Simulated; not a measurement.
# CH₂BNO₂, SMILES OB1N=CO1: vertical energies of changing the electron count

Computed with the Python package of the program (0.2.0).

Typed at the interpreter:
```pycon
>>> import dft as az
>>> from ase import Atoms
>>> def single_point(molecule, charge=0, unpaired=0):
...     calc = (
...         molecule.calculation()
...         .basis(gaussian="cc-pVDZ")
...         .functional("r2scan")
...     )
...     if charge:
...         calc = calc.charge(charge)
...     if unpaired:
...         calc = calc.spin("collinear", total=unpaired)
...     return calc.run(threads=1, pin="off").report["free_energy_ev"]
...
>>> atoms = Atoms(["O", "B", "N", "C", "O", "H", "H"], positions=[
...     (-1.4796, 1.1317, 0.6955),
...     (-0.512, 0.2874, 0.1302),
...     (0.5717, 0.3939, -0.8588),
...     (0.9929, -0.864, -0.6728),
...     (-0.1147, -1.0892, 0.26),
...     (-1.1042, 1.5895, 1.4843),
...     (1.7072, -1.5173, -1.0841),
... ])
>>> ch2bno2 = az.Crystal.molecule_from_ase(atoms)
>>> # total-energy differences at one geometry
>>> parent = single_point(ch2bno2, 0, 0)
>>> cation = single_point(ch2bno2, 1, 1)
>>> print(f"E(N)   = {parent:.5f} eV")
E(N)   = -7325.63823 eV
>>> print(f"E(N-1) = {cation:.5f} eV  (1 unpaired)")
E(N-1) = -7316.97778 eV  (1 unpaired)
>>> print(f"vertical ionisation energy {cation - parent:.3f} eV")
vertical ionisation energy 8.660 eV
```

At this unrelaxed geometry removing an electron costs 8.66 eV.

Reading the output:
- Total energies depend on the basis set; only differences at equal settings carry meaning.
- The geometry is a force-field or estimated start, not a minimum of this method, and the basis set is short of its limit. All parts are taken at fixed geometry, without zero-point energy. At an unrelaxed start these energies can be a whole eV from those at the minimum, and a small affinity can change sign.
- Finished in 16 s on 1 thread of Intel(R) Xeon(R) Platinum 8259CL CPU @ 2.50GHz (Skylake/Cascade Lake) (shared host), peak memory 0.26 GiB.
